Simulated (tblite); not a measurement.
**CH5OSb (SMILES [CH3][SbH][OH]) at GFN2-xTB**

What is the electronic atomisation energy of CH5OSb at GFN2-xTB? 

The calculation is run with tblite 0.8.0.

19 further runs of the same task are left out: 19 set aside as unsound or not needed.

## (1) Starting point

CH5OSb has 8 atoms, charge 0, and is taken as a singlet. As SMILES, `[CH3][SbH][OH]`. Geometry: optimised at GFN2-xTB. This is one conformer, not always the lowest.

Bond lengths: C1–Sb2 2.150 Å, Sb2–O3 1.979 Å, C1–H4 1.084 Å, C1–H5 1.084 Å, C1–H6 1.083 Å, Sb2–H7 1.720 Å, O3–H8 0.955 Å. Angles: C1–Sb2–O3 89.9°, C1–Sb2–H7 91.4°, O3–Sb2–H7 93.1°, Sb2–C1–H4 110.2°, Sb2–C1–H5 110.1°, Sb2–C1–H6 107.6°, Sb2–O3–H8 113.0°, H4–C1–H5 109.3°, H4–C1–H6 110.2°, H5–C1–H6 109.4°.

## (2) Vibrational wavenumbers at GFN2-xTB

molecule.xyz

```xyz
8

C     -0.717955     0.906715    -0.311531
Sb     0.894773     0.082260     0.847242
O      0.209007    -1.741144     0.499653
H     -0.426012     1.861666    -0.732163
H     -1.593164     1.042516     0.312839
H     -0.945938     0.202997    -1.102488
H      1.926077     0.056262    -0.528537
H      0.653202    -2.411281     1.014985
```

job.py

```python
# GFN2-xTB harmonic vibrations
import json
import numpy as np
from tblite.interface import Calculator
from tblite.interface import symbols_to_numbers
from ase.data import atomic_masses

symbols = list(map(str, np.loadtxt("molecule.xyz", skiprows=2, usecols=0, dtype=str, ndmin=1)))
numbers = np.array(symbols_to_numbers(symbols))
positions = np.loadtxt("molecule.xyz", skiprows=2, usecols=(1, 2, 3), ndmin=2) / 0.52917721

calc = Calculator("GFN2-xTB", numbers, positions, charge=0, uhf=0)
calc.set("verbosity", 0)
calc.set("accuracy", 0.01)
wfn = calc.singlepoint()
h = 0.005  # bohr
n = positions.size
H, D = np.zeros((n, n)), np.zeros((n, 3))
for a in range(n):
    g, d = [], []
    for sign in (1, -1):
        x = positions.ravel().copy()
        x[a] += sign * h
        calc.update(x.reshape(-1, 3))
        y = calc.singlepoint()
        g.append(y.get('gradient').ravel())
        d.append(y.get('dipole'))
    H[a], D[a] = (g[0] - g[1]) / (2 * h), (d[0] - d[1]) / (2 * h)
mass = np.repeat(atomic_masses[numbers], 3)
H = (H + H.T) / 2 / np.sqrt(np.outer(mass, mass))
# project out translations and rotations
com = positions - atomic_masses[numbers] @ positions / atomic_masses[numbers].sum()
T = [np.tile(v, len(numbers)) for v in np.eye(3)] + [np.cross(com, v).ravel() for v in np.eye(3)]
U, sv, _ = np.linalg.svd((np.array(T) * np.sqrt(mass)).T)
Q = U[:, (sv > 1e-3 * sv.max()).sum():]
w, V = np.linalg.eigh(Q.T @ H @ Q)
freq = np.sign(w) * np.sqrt(np.abs(w)) * 5140.487
inten = (((Q @ V).T / np.sqrt(mass)) @ D) ** 2
inten = inten.sum(axis=1) * 974.88
print(f"E = {wfn.get('energy'):.8f} Eh, max gradient {np.abs(wfn.get('gradient')).max():.2e} Eh/bohr")
print("mode   frequency/cm^-1   IR/(km/mol)")
for i, (v, s) in enumerate(zip(freq, inten), 1):
    print(f"{i:4d} {v:14.2f} {s:14.3f}")
zpe = freq[freq > 0].sum() / 2 / 219474.63
print(f"imaginary modes: {(freq < -10).sum()}, zero-point energy {zpe:.6f} Eh = {zpe * 627.5095:.4f} kcal/mol")
out = {k: np.asarray(wfn.get(k)).tolist() for k in ("energy", "gradient", "charges", "dipole", "orbital-energies", "orbital-occupations")}
out.update(symbols=symbols, positions=(positions * 0.529177210903).tolist(), frequencies=freq.tolist(), intensities=inten.tolist(), zpe=zpe)
json.dump(out, open("results.json", "w"))
```

Run with:

```sh
python job.py
```

The program printed:

```text
E = -10.96788403 Eh, max gradient 2.01e-05 Eh/bohr
mode   frequency/cm^-1   IR/(km/mol)
   1         114.65          0.665
   2         171.05         76.495
   3         188.99         39.747
   4         469.73        134.792
   5         517.11         57.528
   6         556.12         24.808
   7         604.05         42.554
   8         755.89          9.354
   9         811.03         59.523
  10         864.59        135.426
  11        1268.91         10.918
  12        1449.33          0.800
  13        1462.42          1.381
  14        1507.51       1010.158
  15        3038.97          3.442
  16        3051.50         37.704
  17        3060.69         22.417
  18        3668.53         13.698
imaginary modes: 0, zero-point energy 0.053676 Eh = 33.6822 kcal/mol
```

Run time: 0.35 s. Hardware: 1 thread of Intel Xeon at 2.70GHz, shared host.

## (3) The C atom: a single-point energy at GFN2-xTB

geom.xyz

```xyz
1

C      0.000000     0.000000     0.000000
```

calc.py

```python
"""GFN2-xTB single point"""
import json
import numpy as np
from tblite.interface import Calculator
from tblite.interface import symbols_to_numbers

symbols = list(map(str, np.loadtxt("geom.xyz", skiprows=2, usecols=0, dtype=str, ndmin=1)))
numbers = np.array(symbols_to_numbers(symbols))
positions = np.loadtxt("geom.xyz", skiprows=2, usecols=(1, 2, 3), ndmin=2) / 0.5291772

tb = Calculator("GFN2-xTB", numbers, positions, charge=0, uhf=2)
tb.set("accuracy", 0.1)
tb.add("spin-polarization", 1.0)
sp = tb.singlepoint()

print(f"E(total): {sp.get('energy') * 2625.4996:.8f} kJ/mol")
eps = np.atleast_2d(sp.get("orbital-energies")) * 27.211386
occ = np.atleast_2d(sp.get("orbital-occupations"))
filled = occ.sum(axis=0) if eps.shape[0] == 1 else occ[0]
homo = np.nonzero(filled > 0.5)[0].max()
print(f"HOMO {eps[0, homo]:.4f} eV")
if homo + 1 < eps.shape[1]:
    print(f"LUMO {eps[0, homo + 1]:.4f} eV, gap {eps[0, homo + 1] - eps[0, homo]:.4f} eV")
mu = sp.get("dipole") * 2.541746
print(f"|mu|: {np.linalg.norm(mu):.4f} D, components " + " ".join(f"{c:.4f}" for c in mu))
q = sp.get("charges")
print("Charges:", " ".join(f"{s}{i + 1}={c:+.4f}" for i, (s, c) in enumerate(zip(symbols, q))))
out = {k: np.asarray(sp.get(k)).tolist() for k in ("energy", "gradient", "charges", "dipole", "orbital-energies", "orbital-occupations")}
out.update(symbols=symbols, positions=(positions * 0.529177210903).tolist())
json.dump(out, open("results.json", "w"))
```

Run the same way, it converges to -1.83865 Eh (log not shown).

## (4) The H atom: the energy at GFN2-xTB

molecule.xyz

```xyz
1

H      0.000000     0.000000     0.000000
```

xtb_job.py

```python
"""GFN2-xTB single point with ASE"""
import json
import numpy as np
from ase.io import read
from tblite.ase import TBLite
from ase.units import kcal, mol as mol_
from ase.units import Debye

molecule = read("molecule.xyz")
start = molecule.get_positions()

molecule.calc = TBLite(
    method="GFN2-xTB",
    multiplicity=2,
    accuracy=0.1,
    spin_polarization=1.0,
    verbosity=0,
)
print(f"E: {molecule.get_potential_energy() / (kcal / mol_):.6f} kcal/mol")
print(f"Dipole: {np.linalg.norm(molecule.get_dipole_moment()) / Debye:.4f} D")
print("Charges:", np.round(molecule.get_charges(), 4))
json.dump(dict(energy=molecule.get_potential_energy(), forces=molecule.get_forces().tolist(), dipole=molecule.get_dipole_moment().tolist(), charges=molecule.get_charges().tolist(),
               symbols=molecule.get_chemical_symbols(), start=start.tolist(), final=molecule.positions.tolist()), open("results.json", "w"))
```

Run the same way, it converges to -0.42930 Eh (log not shown).

## (5) The O atom: the energy at GFN2-xTB

calc.py

```python
import json
import numpy as np
from ase import Atoms
from ase.units import Bohr
from tblite.ase import TBLite
from ase.units import Debye

system = Atoms(["O"], positions=Bohr * np.array([
    [0.000000, 0.000000, 0.000000],
]))
start = system.get_positions()

system.calc = TBLite(
    method="GFN2-xTB",
    multiplicity=3,
    accuracy=0.1,
    spin_polarization=1.0,
    verbosity=0,
)
print(f"Potential energy: {system.get_potential_energy():.6f} eV")
print(f"Dipole: {np.linalg.norm(system.get_dipole_moment()) / Debye:.4f} D")
print("Charges:", np.round(system.get_charges(), 4))
json.dump(dict(energy=system.get_potential_energy(), forces=system.get_forces().tolist(), dipole=system.get_dipole_moment().tolist(), charges=system.get_charges().tolist(),
               symbols=system.get_chemical_symbols(), start=start.tolist(), final=system.positions.tolist()), open("results.json", "w"))
```

Run the same way, it converges to -3.82331 Eh (log not shown).

## (6) The Sb atom: the energy at GFN2-xTB

start.xyz

```xyz
1

Sb     0.000000     0.000000     0.000000
```

script.py

```python
"""GFN2-xTB single point with ASE"""
import json
import numpy as np
from ase.io import read
from tblite.ase import TBLite
from ase.units import kcal, mol as mol_
from ase.units import Debye

mol = read("start.xyz")
start = mol.get_positions()

mol.calc = TBLite(
    method="GFN2-xTB",
    charge=0,
    multiplicity=4,
    accuracy=0.1,
    spin_polarization=1.0,
)
print(f"Energy: {mol.get_potential_energy() / (kcal / mol_):.6f} kcal/mol")
print(f"Dipole: {np.linalg.norm(mol.get_dipole_moment()) / Debye:.4f} D")
print("Charges:", np.round(mol.get_charges(), 4))
json.dump(dict(energy=mol.get_potential_energy(), forces=mol.get_forces().tolist(), dipole=mol.get_dipole_moment().tolist(), charges=mol.get_charges().tolist(),
               symbols=mol.get_chemical_symbols(), start=start.tolist(), final=mol.positions.tolist()), open("results.json", "w"))
```

Run the same way, it converges to -2.21291 Eh (log not shown).

## (7) Summary of results

Level: GFN2-xTB.

| quantity | value |
| --- | --- |
| molecule: total energy | -10.96788 Eh |
| molecule: dipole moment | 1.81 D |
| molecule: HOMO energy | -10.31 eV |
| molecule: LUMO energy | -5.42 eV |
| molecule: HOMO–LUMO gap | 4.89 eV |
| molecule: largest force on an atom | 0.001 eV/Å |
| molecule: lowest harmonic wavenumber | 115 cm⁻¹ |
| molecule: highest harmonic wavenumber | 3669 cm⁻¹ |
| molecule: zero-point energy | 140.9 kJ/mol |
| C atom: total energy | -1.83865 Eh |
| C atom: dipole moment | 0.00 D |
| C atom: HOMO energy (as the program lists it) | -14.11 eV |
| C atom: largest force on an atom | 0.000 eV/Å |
| H atom: total energy | -0.42930 Eh |
| H atom: dipole moment | 0.00 D |
| H atom: largest force on an atom | 0.000 eV/Å |
| O atom: total energy | -3.82331 Eh |
| O atom: dipole moment | 0.00 D |
| O atom: largest force on an atom | 0.000 eV/Å |
| Sb atom: total energy | -2.21291 Eh |
| Sb atom: dipole moment | 0.00 D |
| Sb atom: largest force on an atom | 0.000 eV/Å |
| electronic atomisation energy | 25.757 eV |

In words: Taking the molecule apart into free atoms costs 25.76 eV (2485 kJ/mol), before zero-point energy and without spin-orbit coupling. Tight-binding and semi-empirical models aren't fitted to free atoms, so this value can be far from the true one. All 18 modes (molecule) are real, so the shape is a minimum at this level.
